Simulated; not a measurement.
# C5H10O2 (methyl butyrate) at CCSD(T)/6-31G(d) (spherical functions)

Aim: the energy change on altering one bond length of C5H10O2 (methyl butyrate) at CCSD(T)/6-31G* (spherical functions), from 2 runs. 

The results are computed with an electronic-structure code.

35 further runs of the same task are left out: 35 set aside as unsound or not needed. Runs told in other sessions of the task aren't counted.

### Step 1. The structure to begin with

C5H10O2 has 17 atoms, charge 0, and is taken as a singlet. SMILES: `CCCC(=O)OC`. The coordinates come from a PBE0-D4/def2-TZVP relaxation. This is one conformer, not always the lowest.

Bond lengths: C1–C2 1.518 Å, C2–C3 1.516 Å, C3–C4 1.502 Å, C4–O5 1.201 Å, C4–O6 1.341 Å, O6–C7 1.423 Å, C1–H8 1.094 Å, C1–H9 1.094 Å, C1–H10 1.092 Å, C2–H11 1.093 Å, C2–H12 1.093 Å, C3–H13 1.096 Å, C3–H14 1.096 Å, C7–H15 1.088 Å, C7–H16 1.091 Å, C7–H17 1.091 Å. Some angles: C1–C2–C3 112.1°, C2–C3–C4 113.4°, C3–C4–O5 125.8°, C3–C4–O6 111.0°, O5–C4–O6 123.2°, C4–O6–C7 115.3°, C1–C2–H11 110.3°, C1–C2–H12 110.3°, C3–C2–H11 109.1°, C3–C2–H12 109.1°.

### Step 2. The energy at CCSD(T)/6-31G(d) (spherical functions)

molecule.yaml reads:

```yaml
crystal:
  periodic: [false, false, false]
  atoms:
    - symbol: C
      position_ang: [-1.209710, -0.625650, 2.539720]
    - symbol: C
      position_ang: [-0.345350, 0.174680, 1.581900]
    - symbol: C
      position_ang: [-0.351530, -0.409610, 0.183280]
    - symbol: C
      position_ang: [0.496450, 0.360310, -0.789150]
    - symbol: O
      position_ang: [1.135770, 1.345660, -0.536280]
    - symbol: O
      position_ang: [0.455900, -0.196310, -2.008910]
    - symbol: C
      position_ang: [1.230690, 0.463490, -3.003510]
    - symbol: H
      position_ang: [-2.251150, -0.654750, 2.206570]
    - symbol: H
      position_ang: [-0.861910, -1.659530, 2.620600]
    - symbol: H
      position_ang: [-1.195040, -0.192400, 3.541880]
    - symbol: H
      position_ang: [-0.688260, 1.211900, 1.538190]
    - symbol: H
      position_ang: [0.684240, 0.218820, 1.947010]
    - symbol: H
      position_ang: [-1.367540, -0.453240, -0.224520]
    - symbol: H
      position_ang: [0.003150, -1.446290, 0.184310]
    - symbol: H
      position_ang: [1.088690, -0.106780, -3.918970]
    - symbol: H
      position_ang: [0.890450, 1.491310, -3.138370]
    - symbol: H
      position_ang: [2.285150, 0.478410, -2.723730]
basis:
  gaussian: {orbitals: 6-31G_st_-spherical.json}
accuracy: high
correlation: {method: ccsd_t, frozen_orbitals: {C: 1, H: 0, O: 1}}
scf: {omitted_lower_state_checks: [cluster_reference, increment]}
```

The basis set 6-31G* is read from a file made from the Basis Set Exchange's data (not shown).

Run with:

```
$ dft run molecule.yaml --threads 1 --pin off --max-ram 3480MiB --events-out events.jsonl --progress --plain --runs-dir runs
```

What it wrote:

```text
Warning: RAYON_NUM_THREADS=1 ignored (pool sized by the plan → 1); use --threads N
Functional definition: HF
  name "HF"
  exchange = exact_x
  correlation = 0
these checks for a lower state are left out or cut short: cluster_reference, increment
2997 factors; integrals over basis functions are off by at most 2.1e-8 eV
mean field evaluation 1: about -9380.7348 eV, gradient 4.5e1 eV
mean field evaluation 2: about -9380.7398 eV, gradient 4.5e1 eV
mean field evaluation 4: about -9385.2322 eV, gradient 5.5e0 eV
mean field evaluation 8: about -9385.3200 eV, gradient 4.6e-1 eV
mean field -9385.32164406 eV, -344.9042088196 hartree, gradient 2.1e-8 eV, S^2 0.000000; 0 other end points of the search recorded, 0 dependent functions left out
7 core orbitals not correlated: weight in the atoms' cores, before any rotation towards them, 1.000 or more for the frozen orbitals, at most 0.000 for the correlated occupied ones
reference -9385.32164406 eV, -344.9042088196 hartree; 21, 21 occupied and 90, 90 virtual orbitals, 2997 factors
second order -26.86253637 eV of doubles, -0.00000000 eV of singles
cycle   1  -27.52777320 eV  change   -6.7e-1 eV  update   1.3e-1
cycle   2  -28.28430856 eV  change   -7.6e-1 eV  update   3.8e-2
cycle   3  -28.48813146 eV  change   -2.0e-1 eV  update   2.0e-2
cycle   4  -28.48758285 eV  change    5.5e-4 eV  update   4.6e-3
cycle   5  -28.48729616 eV  change    2.9e-4 eV  update   1.8e-3
cycle   6  -28.48724814 eV  change    4.8e-5 eV  update   5.5e-4
cycle   7  -28.48679303 eV  change    4.6e-4 eV  update   2.0e-4
cycle   8  -28.48671127 eV  change    8.2e-5 eV  update   7.3e-5
cycle   9  -28.48675185 eV  change   -4.1e-5 eV  update   2.5e-5
cycle  10  -28.48674226 eV  change    9.6e-6 eV  update   1.1e-5
cycle  11  -28.48674730 eV  change   -5.0e-6 eV  update   4.1e-6
cycle  12  -28.48675181 eV  change   -4.5e-6 eV  update   1.5e-6
cycle  13  -28.48675288 eV  change   -1.1e-6 eV  update   5.3e-7
cycle  14  -28.48675358 eV  change   -7.0e-7 eV  update   1.9e-7
cycle  15  -28.48675371 eV  change   -1.3e-7 eV  update   7.1e-8
cycle  16  -28.48675368 eV  change    3.2e-8 eV  update   3.9e-8
cycle  17  -28.48675489 eV  change   -1.2e-6 eV  update   1.6e-7
cycle  18  -28.48675484 eV  change    5.5e-8 eV  update   4.4e-8
cycle  19  -28.48675494 eV  change   -9.8e-8 eV  update   1.5e-8
cycle  20  -28.48675495 eV  change   -1.4e-8 eV  update   6.0e-9
cycle  21  -28.48675495 eV  change   -1.3e-9 eV  update   1.6e-9
perturbative correction -0.84613840 eV, -0.0310950127 hartree
Total energy: -9414.65453741 eV, -345.9821727678 hartree
Checks for a lower state left out: cluster_reference, increment
```

Wall time 2.8 min (1 thread of Arm Neoverse V2, shared host); peak memory 1.4 GiB.

### Step 3. The distorted shape at the same level

job.yaml reads:

```yaml
crystal:
  periodic: [false, false, false]
  atoms:
    - symbol: C
      position_ang: [-1.211911, -0.690643, 2.389382]
    - symbol: C
      position_ang: [-0.347551, 0.109687, 1.431562]
    - symbol: C
      position_ang: [-0.353731, -0.474603, 0.032942]
    - symbol: C
      position_ang: [0.494249, 0.295317, -0.939488]
    - symbol: O
      position_ang: [1.133569, 1.280667, -0.686618]
    - symbol: O
      position_ang: [0.453699, -0.261303, -2.159248]
    - symbol: C
      position_ang: [1.228489, 0.398497, -3.153848]
    - symbol: H
      position_ang: [-2.253351, -0.719743, 2.056232]
    - symbol: H
      position_ang: [-0.864111, -1.724523, 2.470262]
    - symbol: H
      position_ang: [-1.195040, -0.192400, 3.541880]
    - symbol: H
      position_ang: [-0.690461, 1.146907, 1.387852]
    - symbol: H
      position_ang: [0.682039, 0.153827, 1.796672]
    - symbol: H
      position_ang: [-1.369741, -0.518233, -0.374858]
    - symbol: H
      position_ang: [0.000949, -1.511283, 0.033972]
    - symbol: H
      position_ang: [1.086489, -0.171773, -4.069308]
    - symbol: H
      position_ang: [0.888249, 1.426317, -3.288708]
    - symbol: H
      position_ang: [2.282949, 0.413417, -2.874068]
basis:
  gaussian:
    orbitals: 6-31G_st_-spherical.json
correlation:
  method: ccsd_t
  frozen_orbitals: {C: 1, H: 0, O: 1}
magnetization:
  spin_polarized: false
  initial_magnetization: 0
accuracy: high
scf:
  omitted_lower_state_checks: [cluster_reference, increment]
```

The basis set 6-31G* is read from a file made from the Basis Set Exchange's data (not shown).

Run with:

```
$ dft run job.yaml --threads 1 --pin off --max-ram 3480MiB --events-out events.jsonl --progress --plain --runs-dir runs
```

What it wrote:

```text
Warning: RAYON_NUM_THREADS=1 ignored (pool sized by the plan → 1); use --threads N
Functional definition: HF
  name "HF"
  exchange = exact_x
  correlation = 0
these checks for a lower state are left out or cut short: cluster_reference, increment
2997 factors; integrals over basis functions are off by at most 1.8e-8 eV
mean field evaluation 1: about -9380.3672 eV, gradient 4.4e1 eV
mean field evaluation 2: about -9380.3718 eV, gradient 4.4e1 eV
mean field evaluation 4: about -9384.8430 eV, gradient 5.5e0 eV
mean field evaluation 8: about -9384.9308 eV, gradient 4.6e-1 eV
mean field -9384.93236933 eV, -344.8899032373 hartree, gradient 2.1e-8 eV, S^2 0.000000; 0 other end points of the search recorded, 0 dependent functions left out
7 core orbitals not correlated: weight in the atoms' cores, before any rotation towards them, 1.000 or more for the frozen orbitals, at most 0.000 for the correlated occupied ones
reference -9384.93236933 eV, -344.8899032373 hartree; 21, 21 occupied and 90, 90 virtual orbitals, 2997 factors
second order -26.91594594 eV of doubles, -0.00000000 eV of singles
cycle   1  -27.58285507 eV  change   -6.7e-1 eV  update   1.3e-1
cycle   2  -28.35427655 eV  change   -7.7e-1 eV  update   3.8e-2
cycle   3  -28.56345573 eV  change   -2.1e-1 eV  update   2.0e-2
cycle   4  -28.56368295 eV  change   -2.3e-4 eV  update   4.6e-3
cycle   5  -28.56343984 eV  change    2.4e-4 eV  update   1.8e-3
cycle   6  -28.56340465 eV  change    3.5e-5 eV  update   5.6e-4
cycle   7  -28.56296846 eV  change    4.4e-4 eV  update   2.1e-4
cycle   8  -28.56288521 eV  change    8.3e-5 eV  update   7.5e-5
cycle   9  -28.56292362 eV  change   -3.8e-5 eV  update   2.6e-5
cycle  10  -28.56291573 eV  change    7.9e-6 eV  update   1.1e-5
cycle  11  -28.56291760 eV  change   -1.9e-6 eV  update   4.4e-6
cycle  12  -28.56292287 eV  change   -5.3e-6 eV  update   1.7e-6
cycle  13  -28.56292412 eV  change   -1.3e-6 eV  update   5.9e-7
cycle  14  -28.56292507 eV  change   -9.6e-7 eV  update   2.1e-7
cycle  15  -28.56292529 eV  change   -2.1e-7 eV  update   7.7e-8
cycle  16  -28.56292531 eV  change   -2.2e-8 eV  update   4.1e-8
cycle  17  -28.56292639 eV  change   -1.1e-6 eV  update   1.6e-7
cycle  18  -28.56292637 eV  change    2.3e-8 eV  update   4.6e-8
cycle  19  -28.56292646 eV  change   -9.7e-8 eV  update   1.7e-8
cycle  20  -28.56292647 eV  change   -1.1e-8 eV  update   6.8e-9
cycle  21  -28.56292647 eV  change  -1.0e-10 eV  update   1.8e-9
perturbative correction -0.85570057 eV, -0.0314464158 hartree
Total energy: -9414.35099637 eV, -345.9710178404 hartree
Checks for a lower state left out: cluster_reference, increment
```

Wall time 2.7 min (1 thread of Arm Neoverse V2, shared host); peak memory 1.4 GiB.

### Step 4. Results

At CCSD(T)/6-31G* (spherical functions), 7 core orbitals frozen:

| quantity | value |
| --- | --- |
| first shape: total energy | -345.98217 Eh |
| first shape: correlation energy (7 core orbitals frozen) | -1078.0 mEh |
| first shape: (T) correction | -31.10 mEh |
| first shape: T1 diagnostic | 0.013 |
| distorted shape: total energy | -345.97102 Eh |
| distorted shape: correlation energy (7 core orbitals frozen) | -1081.1 mEh |
| distorted shape: (T) correction | -31.45 mEh |
| distorted shape: T1 diagnostic | 0.013 |
| energy change with the C1–H10 bond stretched from 1.092 to 1.256 Å | 0.304 eV |

What this shows: With the C1–H10 bond stretched from 1.092 to 1.256 Å the energy rises by 0.30 eV (7.0 kcal/mol). The first shape isn't relaxed at this level, so the change isn't measured from a minimum. The triples (first shape) make up 2.9 % of the correlation energy. The triples (distorted shape) make up 2.9 % of the correlation energy.
